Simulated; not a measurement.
# YbCl2 (MoSi2 type): equation of state, part 2 of 3

How stiff is YbCl2 (MoSi2 type)? Energies and pressures are computed at volumes on both sides of the relaxed cell and fitted. The cell was built by placing the elements on the sites of a structure type; the runs don't test whether it is the stable form.

DFT PBE, scalar-relativistic, plane waves, PAW. Earlier steps stand in the parts before.

### 5 Volume × 1.040

File input.yaml:

```yaml
crystal:
  lattice:
    - [-1.7657908759, 1.7657908759, 6.9844538584]
    - [1.7657908759, -1.7657908759, 6.9844538584]
    - [1.7657908759, 1.7657908759, -6.9844538584]
  atoms:
    - { symbol: Yb, position: [0.0, 0.0, 0.0] }
    - { symbol: Cl, position: [0.3876146726, 0.3876146726, 0.0] }
    - { symbol: Cl, position: [0.6123853274, 0.6123853274, 0.0] }
basis:
  ecutwfc: 420
  ecutrho_ratio: 4
kpoints:
  mp_grid: { grid: [14, 14, 14] }
hamiltonian:
  xc: pbe
scf:
  occupations: { method: gaussian, width: 0.05 }
output:
  forces: true
  stress: true
  eigenvalues: true
  write_density: true
  write_potential: true
  elf: true
  volumetric_format: npy
relax:
  f_tol: 0.01
  max_steps: 40
  cell: { stress_tol: 0.1, fix: [volume] }
```

Started as:

```console
dft run input.yaml --threads 2 --pin off --max-ram 2662MiB --backend cpu --events-out ev --progress --plain --runs-dir out
```

Output:

```text
Warning: RAYON_NUM_THREADS=2 ignored (pool sized by the plan → 2); use --threads N
basis.fft_grid_basis auto: the FFT boxes are laid along the combinations [[1, -1, 0], [0, 1, 0], [1, 0, 1]] of the cell's own vectors, 4.994, 7.417 and 3.532 Å long. The dense box has 36×50×24 points. Along the cell's own vectors, as sized, it would have 50×50×50, 2.89 times as many. Of the 16 symmetry operations that the crystal satisfies within crystal.symmetry.tolerance (time reversal apart; of a slab, those that keep its plane) the dense box along the cell's own vectors carries 16, and the one as laid loses 14 of those. basis.fft_grid_basis: typed keeps the cell's own vectors: state it where this run's energies or levels are differenced outside the engine with another run's, or held beside a run that keeps those vectors. Those combinations have planes normal to reciprocal vector 3, as the cell's own vectors have. Each planar average written beside output.write_density, output.write_potential has a row for each plane of the box: 24. The volumetric files lie along those combinations, not along the cell's own vectors: a cube or XSF file states them, and fields.json those of NumPy files.
Engine: dft, aarch64-unknown-linux-gnu
Pseudopotentials: kind: paw
Pseudopotential: Yb, paw, valence charge 24, recommended cutoff 420 eV (normal), Yb.paw
Pseudopotential: Cl, paw, valence charge 7, recommended cutoff 420 eV (normal), Cl.paw
Functional definition: PBE
  parameter kappa = 0.804
  parameter beta = 0.06672455060314922
  exchange = pbe_x(kappa = kappa, mu = beta*pi^2/3)
  correlation = pbe_c(beta = beta)
Crystal: 3 atoms, lattice volume = 87.111 Å³
Basis set: ecut = 420 eV, 1679 PW (Γ), FFT grids on a1−a2, a2, a1+a3, exchange–correlation on 72×100×48 points (8 copies of the dense FFT grid, shifted against one another)
Bands: 23, of which v1, the nominal top of the filled ones, is band 19 counted from 1 (18 counted from 0)
Symmetry: 16 space group operations
Space group: I4/mmm (ITA 139), of the structure as read, at distance tolerance 4.4e-5 Å
k-points: 244 of 2744
Non-local potential: Yb, projectors of the file, l = 0: 3, l = 1: 2, l = 2: 2, l = 3: 3
Non-local potential: Cl, projectors of the file, l = 0: 2, l = 1: 2, l = 2: 2
PAW form: soft (Blöchl's): semilocal exchange-correlation on the pseudo side does not see the compensation charge
PAW one-centre angular grid: Yb, 590 points (default); XC on 64 Gauss nodes
PAW one-centre angular grid: Cl, 110 points (default); XC on 64 Gauss nodes
Initial density: superposition of atomic densities (neutral atoms: chi_scale 0, normalization atom), corrected by the library's trained network
Initial wavefunctions: pseudopotential atomic-orbital guess
Functional: x = pbe(κ = 0.804, μ = 0.2195149727645171), c = pbe(β = 0.06672455060314922)
SCF iter   1: F=—  HF=-15960.121889 eV  |F-HF|=—  |Δ(HF+E_count)|=         —  Δρ=5.65e-3  dr2=2.43e-2  ethr=1.77e-3  ⟨swp⟩=6.3  Hψ=26503  notcnv=0
preconditioner: auto → Resta (q_TF=auto, 2.376 Å⁻¹)  ε∞=5.9  [insulator: Δε(μ)=0.297 eV  Ē_g=10.742 eV  σ=0.050 eV  W_gap=1.00  n_scr=20 (ndim 8)  ℏωp=23.9 eV  f_vac=0.239  D(μ)=0.00/eV (n_scr^D=0)  ε∞_Penn≈5.9]
SCF iter   2: F=—  HF=-15960.122963 eV  |F-HF|=—  |Δ(HF+E_count)|=   1.07e-3  Δρ=7.82e-3  dr2=3.99e-2  ethr=6.38e-5  ⟨swp⟩=3.1  Hψ=14658  notcnv=0  defer=3
preconditioner: auto → LDOS  [insulator: Δε(μ)=0.128 eV  Ē_g=10.603 eV  σ=0.050 eV  W_gap=0.93  n_scr=20 (ndim 8)  ℏωp=23.9 eV  f_vac=0.240  D(μ)=0.97/eV (n_scr^D=2)  ε∞_Penn≈6.1  β→1.0]
SCF iter   3: F=—  HF=-15960.112098 eV  |F-HF|=—  |Δ(HF+E_count)|=   1.09e-2  Δρ=4.37e-3  dr2=1.95e-2  ethr=6.38e-5  ⟨swp⟩=3.1  Hψ=12545  notcnv=0  defer=3
SCF iter   4: F=—  HF=-15960.108173 eV  |F-HF|=—  |Δ(HF+E_count)|=   3.93e-3  Δρ=3.13e-3  dr2=6.61e-3  ethr=5.14e-5  ⟨swp⟩=2.0  Hψ=8555  notcnv=0
SCF iter   5: F=—  HF=-15960.106230 eV  |F-HF|=—  |Δ(HF+E_count)|=   1.94e-3  Δρ=1.11e-3  dr2=8.91e-4  ethr=1.74e-5  ⟨swp⟩=2.0  Hψ=7546  notcnv=0
SCF iter   6: F=—  HF=-15960.105998 eV  |F-HF|=—  |Δ(HF+E_count)|=   2.32e-4  Δρ=1.11e-4  dr2=4.82e-6  ethr=2.35e-6  ⟨swp⟩=2.0  Hψ=9997  notcnv=0
SCF iter   7: F=—  HF=-15960.105986 eV  |F-HF|=—  |Δ(HF+E_count)|=   1.21e-5  Δρ=1.05e-4  dr2=8.99e-6  ethr=1.27e-8  ⟨swp⟩=2.4  Hψ=10406  notcnv=0
SCF iter   8: F=—  HF=-15960.105985 eV  |F-HF|=—  |Δ(HF+E_count)|=   4.45e-7  Δρ=6.26e-5  dr2=2.60e-6  ethr=1.27e-8  ⟨swp⟩=2.0  Hψ=10258  notcnv=0
SCF iter   9: F=-15960.105985 eV  HF=-15960.105985 eV  |F-HF|=3.69e-8  |Δ(HF+E_count)|=   5.11e-7  Δρ=7.57e-6  dr2=3.70e-8  ethr=2.63e-10  ⟨swp⟩=9.9  Hψ=50841  notcnv=0
SCF 1 converged in 9 iterations: F = -15960.105985 eV  dr2 = 3.70e-8
relax step   1: F+E_penalty+E_count = -15960.10598475 eV  Δ(F+E_penalty+E_count) = +0.000e0 eV  max|allowed force component| = 9.498e-2 eV/Å  Δτ_max = 0.0000 Å  P = -0.691 GPa  Ω = 87.111 Å³  fix = [volume]  reactions: volume -0.691 GPa  (9 SCF iters, dr2 threshold 1.00e-7 eV, accepted)
Basis set: ecut = 420 eV, 1687 PW (Γ), FFT grids on a1−a2, a2, a1+a3, exchange–correlation on 72×100×48 points (8 copies of the dense FFT grid, shifted against one another)
Initial density: handed on by an earlier stage of this run
Initial wavefunctions: those handed on with the density
iter 1 solved again at ethr=1.23e-5 eV; its pass at ethr=3.10e-3 eV (dr2=4.67e-3 eV) is discarded
SCF iter   1: F=—  HF=-15960.108996 eV  |F-HF|=—  |Δ(HF+E_count)|=         —  Δρ=2.07e-3  dr2=4.41e-3  ethr=1.23e-5  ⟨swp⟩=2.0  Hψ=33722  notcnv=0
preconditioner: auto → LDOS  [insulator: Δε(μ)=0.184 eV  Ē_g=10.724 eV  σ=0.050 eV  W_gap=0.75  n_scr=20 (ndim 8)  ℏωp=23.9 eV  f_vac=0.246  D(μ)=0.71/eV (n_scr^D=2)  ε∞_Penn≈6.0  β→1.0]
SCF iter   2: F=—  HF=-15960.113805 eV  |F-HF|=—  |Δ(HF+E_count)|=   4.81e-3  Δρ=4.40e-3  dr2=1.72e-2  ethr=1.16e-5  ⟨swp⟩=3.3  Hψ=13906  notcnv=0  recentre
preconditioner: auto → Resta (q_TF=auto, 2.376 Å⁻¹)  ε∞=5.9  [insulator: Δε(μ)=0.210 eV  Ē_g=10.787 eV  σ=0.050 eV  W_gap=0.99  n_scr=20 (ndim 8)  ℏωp=23.9 eV  f_vac=0.246  D(μ)=0.01/eV (n_scr^D=0)  ε∞_Penn≈5.9  β→0.5]
SCF iter   3: F=—  HF=-15960.107982 eV  |F-HF|=—  |Δ(HF+E_count)|=   5.82e-3  Δρ=8.04e-4  dr2=3.99e-4  ethr=1.16e-5  ⟨swp⟩=2.8  Hψ=12103  notcnv=0
SCF iter   4: F=—  HF=-15960.107911 eV  |F-HF|=—  |Δ(HF+E_count)|=   7.03e-5  Δρ=2.97e-4  dr2=4.68e-5  ethr=1.05e-6  ⟨swp⟩=2.0  Hψ=10196  notcnv=0
SCF iter   5: F=—  HF=-15960.107897 eV  |F-HF|=—  |Δ(HF+E_count)|=   1.46e-5  Δρ=1.05e-4  dr2=8.03e-6  ethr=1.23e-7  ⟨swp⟩=2.0  Hψ=8765  notcnv=0
SCF iter   6: F=—  HF=-15960.107897 eV  |F-HF|=—  |Δ(HF+E_count)|=   4.08e-7  Δρ=2.61e-5  dr2=9.65e-7  ethr=2.11e-8  ⟨swp⟩=2.7  Hψ=10319  notcnv=0
SCF iter   7: F=-15960.107897 eV  HF=-15960.107898 eV  |F-HF|=9.67e-8  |Δ(HF+E_count)|=   2.64e-7  Δρ=9.05e-6  dr2=1.55e-7  ethr=7.89e-10  ⟨swp⟩=12.8  Hψ=57256  notcnv=0
SCF 2 converged in 7 iterations: F = -15960.107897 eV  dr2 = 1.55e-7
  Residual-converged pass: ⟨swp⟩=1.1  Hψ=6620  notcnv=0  max |occ|·‖R‖ = 7.1e-9 eV (tolerance 1.0e-8 eV)  dr2=1.55e-7  dr2_onsite=9.91e-8  max |Δocc| = 3.2e-11
relax step   2: F+E_penalty+E_count = -15960.10789747 eV  Δ(F+E_penalty+E_count) = -1.913e-3 eV  max|allowed force component| = 7.757e-2 eV/Å  Δτ_max = 0.0303 Å  P = -0.125 GPa  Ω = 87.111 Å³  energy of the carried Pulay correction = -1.114e-17 eV  fix = [volume]  reactions: volume -0.125 GPa  (7 SCF iters, dr2 threshold 3.00e-7 eV, accepted)
iter 1 solved again at ethr=1.93e-7 eV; its pass at ethr=3.10e-3 eV (dr2=7.34e-5 eV) is discarded
SCF iter   1: F=—  HF=-15960.109311 eV  |F-HF|=—  |Δ(HF+E_count)|=         —  Δρ=2.79e-4  dr2=8.41e-5  ethr=1.93e-7  ⟨swp⟩=3.0  Hψ=38225  notcnv=0
preconditioner: auto → LDOS  [insulator: Δε(μ)=0.077 eV  Ē_g=10.732 eV  σ=0.050 eV  W_gap=0.51  n_scr=20 (ndim 8)  ℏωp=23.9 eV  f_vac=0.247  D(μ)=0.49/eV (n_scr^D=2)  ε∞_Penn≈5.9  β→1.0]
SCF iter   2: F=—  HF=-15960.109343 eV  |F-HF|=—  |Δ(HF+E_count)|=   3.17e-5  Δρ=4.41e-4  dr2=1.92e-4  ethr=1.93e-7  ⟨swp⟩=2.9  Hψ=13333  notcnv=0
SCF iter   3: F=—  HF=-15960.109332 eV  |F-HF|=—  |Δ(HF+E_count)|=   1.07e-5  Δρ=4.75e-4  dr2=1.53e-4  ethr=1.93e-7  ⟨swp⟩=3.0  Hψ=11670  notcnv=0
SCF iter   4: F=—  HF=-15960.109301 eV  |F-HF|=—  |Δ(HF+E_count)|=   3.08e-5  Δρ=1.33e-4  dr2=1.97e-5  ethr=1.93e-7  ⟨swp⟩=2.0  Hψ=7451  notcnv=0
SCF iter   5: F=—  HF=-15960.109296 eV  |F-HF|=—  |Δ(HF+E_count)|=   4.81e-6  Δρ=3.25e-5  dr2=1.13e-6  ethr=5.18e-8  ⟨swp⟩=2.4  Hψ=9972  notcnv=0
SCF iter   6: F=-15960.109296 eV  HF=-15960.109296 eV  |F-HF|=4.33e-8  |Δ(HF+E_count)|=   2.76e-7  Δρ=5.13e-6  dr2=2.81e-8  ethr=7.89e-10  ⟨swp⟩=11.0  Hψ=56187  notcnv=0
SCF 3 converged in 6 iterations: F = -15960.109296 eV  dr2 = 2.81e-8
relax step   3: F+E_penalty+E_count = -15960.10929606 eV  Δ(F+E_penalty+E_count) = -1.399e-3 eV  max|allowed force component| = 1.186e-2 eV/Å  Δτ_max = 0.0035 Å  P = -0.169 GPa  Ω = 87.111 Å³  fix = [volume]  reactions: volume -0.169 GPa  (6 SCF iters, dr2 threshold 3.00e-7 eV, accepted)
[... 10 lines left out ...]
relax step   4: F+E_penalty+E_count = -15960.10957636 eV  Δ(F+E_penalty+E_count) = -2.803e-4 eV  max|allowed force component| = 2.009e-3 eV/Å  Δτ_max = 0.0029 Å  P = -0.099 GPa  Ω = 87.111 Å³  energy of the carried Pulay correction = -1.114e-17 eV  fix = [volume]  reactions: volume -0.099 GPa  (6 SCF iters, dr2 threshold 8.23e-8 eV, accepted)
Basis set: ecut = 420 eV, 1687 PW (Γ), FFT grids on a1−a2, a2, a1+a3, exchange–correlation on 72×108×48 points (8 copies of the dense FFT grid, shifted against one another)
Initial wavefunctions: pseudopotential atomic-orbital guess (no wavefunctions were taken with the density)
iter 1 solved again at ethr=2.72e-7 eV; its pass at ethr=3.10e-3 eV (dr2=1.03e-4 eV) is discarded
SCF iter   1: F=—  HF=-15960.109588 eV  |F-HF|=—  |Δ(HF+E_count)|=         —  Δρ=1.07e-5  dr2=4.96e-8  ethr=2.72e-7  ⟨swp⟩=4.3  Hψ=46063  notcnv=0
eigensolver tolerance schedule: the retry pair's looser diagonalisation over-reported the residual by 2084.36 of it (diagonalisation noise at 0.22 of the residual, at the tolerance the schedule requests for it); recorded, not acted on — ethr = c·dr2/N_el stays at c = 1.0e-1
preconditioner: auto → LDOS  [metal: Δε(μ)=0.075 eV  Ē_g=10.741 eV  σ=0.050 eV  W_gap=0.49  n_scr=20 (ndim 8)  ℏωp=23.9 eV  f_vac=0.248  D(μ)=0.51/eV (n_scr^D=2)  β→1.0]
SCF iter   2: F=—  HF=-15960.109589 eV  |F-HF|=—  |Δ(HF+E_count)|=   8.07e-7  Δρ=2.02e-5  dr2=2.68e-7  ethr=1.31e-10  ⟨swp⟩=3.1  Hψ=14649  notcnv=0
SCF iter   3: F=—  HF=-15960.109589 eV  |F-HF|=—  |Δ(HF+E_count)|=   4.41e-8  Δρ=1.33e-5  dr2=1.20e-7  ethr=1.31e-10  ⟨swp⟩=3.0  Hψ=11805  notcnv=0
SCF iter   4: F=—  HF=-15960.109589 eV  |F-HF|=—  |Δ(HF+E_count)|=   2.22e-8  Δρ=4.85e-6  dr2=1.76e-8  ethr=1.31e-10  ⟨swp⟩=2.9  Hψ=10038  notcnv=0
SCF iter   5: F=—  HF=-15960.109589 eV  |F-HF|=—  |Δ(HF+E_count)|=   4.27e-9  Δρ=1.32e-6  dr2=1.24e-9  ethr=4.62e-11  ⟨swp⟩=2.0  Hψ=8458  notcnv=0
SCF iter   6: F=-15960.109589 eV  HF=-15960.109589 eV  |F-HF|=4.18e-11  |Δ(HF+E_count)|=  2.36e-10  Δρ=2.01e-7  dr2=2.64e-11  ethr=1.00e-12  ⟨swp⟩=6.4  Hψ=39443  notcnv=0
SCF 5 converged in 6 iterations: F = -15960.109589 eV  dr2 = 2.64e-11
relax step   5: F+E_penalty+E_count = -15960.10958890 eV  Δ(F+E_penalty+E_count) = -1.255e-5 eV  max|allowed force component| = 2.072e-3 eV/Å  Δτ_max = 0.0000 Å  P = -0.100 GPa  Ω = 87.111 Å³  fix = [volume]  reactions: volume -0.100 GPa  stress off target by 3.26e-2 GPa on what of the cell is left free  SCF on the basis re-selected at this cell (its energy is not comparable with the rows above)  (6 SCF iters)
basis re-selected at this cell: Δ(F+E_penalty+E_count) = -1.255e-5 eV, ΔP = -0.001 GPa vs the last step (what re-selecting the basis moved, of the pressure what is left beyond the Pulay correction that the steps carried, after the strain that the cell walked since its last selection, with what the two solves' SCF thresholds leave and, on support functions, any second-order correction that the steps lacked; it is no measure of the basis error at this ecutwfc). The dense FFT grid was sized anew with the basis: this SCF ran on 36×54×24 points, the steps before it on 36×50×24, so part of this shift can come from that change (see relax.cell in the input reference). This SCF's stress stands 3.26e-2 GPa from its target on what of the cell is left free (relax.cell.stress_tol is 1.00e-1 GPa) and its largest allowed force component is 2.07e-3 eV/Å (relax.f_tol is 1.00e-2 eV/Å): within both
SCF converged after 6 iterations
Free energy (F): -15960.109589 eV
Harris-Foulkes:  -15960.109589 eV  (|F-HF|=4.18e-11)
Internal energy: -15960.108957 eV  (E = F + TS)
E sigma→0 (E₀):  -15960.109273 eV
Entropy (-TS):   -0.000632 eV (-0.211 meV/atom)
Fermi energy:    7.075838 eV
--- Per-component energies (eV) ---
  E_band       = -111.201156
  E_kinetic    = 674.633527
  E_local      = -9270.008164  (includes V_loc(G=0)·N_el)
  E_nonlocal   = 619.058689
  E_hartree    = 4099.717596
  E_xc         = -377.220365
  E_vxc        = -446.996905  (∫ρ·V_xc dr)
  E_paw        = -8679.202736  (= ΣΔE_a)
  E_vpaw       = 112.676854  (= ΣTr[D̂ρ^β])
  E_aug_tail   = 0.000183  (compensation charges beyond the density's cutoff)
  E_ewald      = -3027.087687
  E_smearing   = -0.000632  (= −TS)
  E_closure    = 0.000000  (closes the sum)
  Σ components = -15960.109589   (vs F -15960.109589, Δ=0.00e0)
--- Forces (eV/Å), atoms counted from 1 ---
  atom   1  Yb     0.00000000     0.00000000    -0.00000000
  atom   2  Cl    -0.00000000    -0.00000000     0.00207219
  atom   3  Cl     0.00000000    -0.00000000    -0.00207219
  max |Σ_I F_I| component: 6.51e-18 eV/Å
--- Stress (GPa, compression-positive) ---
       -0.115997      -0.000000       0.000000
       -0.000000      -0.115997       0.000000
       -0.000000      -0.000000      -0.067102
  P = ⅓ Tr σ = -0.0997 GPa (-0.997 kbar)
--- Band table (eV; the first three rows and the last of 244) ---
  k-point 0: bands = ["-44.7250", "-17.2604", "-17.1296", "-17.1296", "-10.1460", "-9.4950", "0.4603", "2.8158", "2.8158", "2.8254", "2.8254", "3.1725", "6.7758", "6.8358", "6.8358", "6.9016", "6.9542", "6.9631", "6.9631", "7.0815", "8.2467", "9.7745", "11.7022"]
  k-point 1: bands = ["-44.7238", "-17.2532", "-17.1516", "-17.1445", "-10.0942", "-9.4865", "0.5375", "2.5749", "2.7003", "2.7022", "2.7687", "3.1852", "6.7917", "6.7938", "6.8345", "6.9080", "6.9258", "6.9481", "6.9513", "7.4237", "8.5961", "9.8248", "11.4525"]
  k-point 2: bands = ["-44.7203", "-17.2336", "-17.2086", "-17.1857", "-9.9608", "-9.4577", "0.7477", "2.0282", "2.4037", "2.4054", "2.6347", "3.1945", "6.7702", "6.8277", "6.8284", "6.9144", "6.9229", "6.9230", "6.9446", "8.1528", "9.3818", "9.8500", "11.1609"]
  k-point 243: bands = ["-44.7251", "-17.2605", "-17.1297", "-17.1297", "-10.1252", "-9.5213", "0.6707", "2.7602", "2.8037", "2.8037", "2.8385", "2.8385", "6.7762", "6.8348", "6.8348", "6.9015", "6.9497", "6.9629", "6.9629", "7.0769", "8.7135", "9.9024", "10.7023"]
--- Relaxed structure (4 steps of the walk, 4 accepted, 1 SCFs on fresh bases) ---
  F+E_penalty+E_count = -15960.10958890 eV   max|allowed force component| = 2.072e-3 eV/Å   (the final SCF, on the basis selected at the relaxed cell)
  cell:  # Å, volume = 87.1106 Å³
    - [-1.7545314269326107, 1.7545314269326107, 7.074384918579892]
    - [1.7545314269326107, -1.7545314269326107, 7.074384918579892]
    - [1.7545314269326107, 1.7545314269326107, -7.074384918579892]
  atoms:
    - { symbol: Yb, position: [-4.1394872840594546e-20, -4.1394872840594594e-20, -6.06412119307887e-35] }
    - { symbol: Cl, position: [0.3897353171238729, 0.3897353171238729, 4.7171821401294706e-35] }
    - { symbol: Cl, position: [0.6102646828761271, 0.6102646828761271, 5.670697946615274e-35] }
```

Wall time 1.9 min (2 threads of Arm Neoverse V2, shared host); peak memory 0.67 GiB.

How the relaxation went:

| step | energy from step 1 (meV/atom) | largest force component (eV/Å) | pressure (GPa) | volume (Å³/atom) |
| --- | --- | --- | --- | --- |
| 1 | 0.0 | 0.095 | -0.69 | 29.037 |
| 2 | -0.6 | 0.078 | -0.12 | 29.037 |
| 3 | -1.1 | 0.012 | -0.17 | 29.037 |
| 4 | -1.2 | 0.002 | -0.10 | 29.037 |
| 5 | -1.2 | 0.002 | -0.10 | 29.037 |

Step 1 is the start. Step 5 repeats the geometry before it on a plane-wave basis chosen anew for the final cell, which leaves the energy as it was. The run keeps the 16 symmetry operations that it found, so it can't reach a distortion that breaks them.

Read off: volume 29.037 Å³/atom, pressure -0.10 GPa, mesh gap 0.08 eV.

Axes a, b and c in the maps are those of this run's conventional cell (a, b, c = 3.509, 3.509, 14.149 Å).

Density in a lattice plane of the grid's cell (edges 3.51 and 14.15 Å, at 0.000 of the third edge), which holds Yb and Cl.

Values in e/Å³, 12 rows by 6 columns:
```
 0.20  0.11  0.07  0.08  0.07  0.11
 0.01  0.01  0.02  0.03  0.02  0.01
 0.01  0.01  0.00  0.00  0.00  0.01
 1.09  0.54  0.10  0.03  0.10  0.54
 1.48  1.46  0.26  0.08  0.26  1.46
 0.14  0.11  0.07  0.06  0.07  0.11
 1.48  1.46  0.26  0.08  0.26  1.46
 1.09  0.54  0.10  0.03  0.10  0.54
 0.01  0.01  0.00  0.00  0.00  0.01
 0.01  0.01  0.02  0.03  0.02  0.01
 0.20  0.11  0.07  0.08  0.07  0.11
41.44  7.09  0.24  0.06  0.24  7.09
```
Columns run along the first of these edges and rows up along the second, over one cell in 6 and 12 even steps from the bottom left corner. Atoms in the plane (fractional): Yb at (0.00, 0.00), Cl at (0.00, 0.39), Cl at (0.00, 0.61).

ELF in the same plane.

Values, 12 rows by 6 columns:
```
0.17 0.06 0.04 0.07 0.04 0.06
0.00 0.01 0.02 0.02 0.02 0.01
0.09 0.03 0.00 0.00 0.00 0.03
0.91 0.87 0.51 0.02 0.52 0.87
0.62 0.86 0.68 0.07 0.68 0.86
0.08 0.09 0.06 0.04 0.06 0.09
0.62 0.86 0.68 0.07 0.68 0.86
0.91 0.87 0.52 0.02 0.51 0.87
0.09 0.03 0.00 0.00 0.00 0.03
0.00 0.01 0.02 0.02 0.02 0.01
0.17 0.06 0.04 0.07 0.04 0.06
0.60 0.79 0.16 0.04 0.16 0.79
```
Columns run along the first of these edges and rows up along the second, over one cell in 6 and 12 even steps from the bottom left corner. Atoms in the plane (fractional): Yb at (0.00, 0.00), Cl at (0.00, 0.39), Cl at (0.00, 0.61).

Both are smooth fields of the valence electrons: close to the nuclei they are not physical.

Outside the cores ELF peaks at 0.91 beside Cl, off the lines to its neighbours, 0.8 Å from Cl; 0.87 in the shell around Cl, 0.8 Å from Cl.

(Part 2 of 3 ends here.)
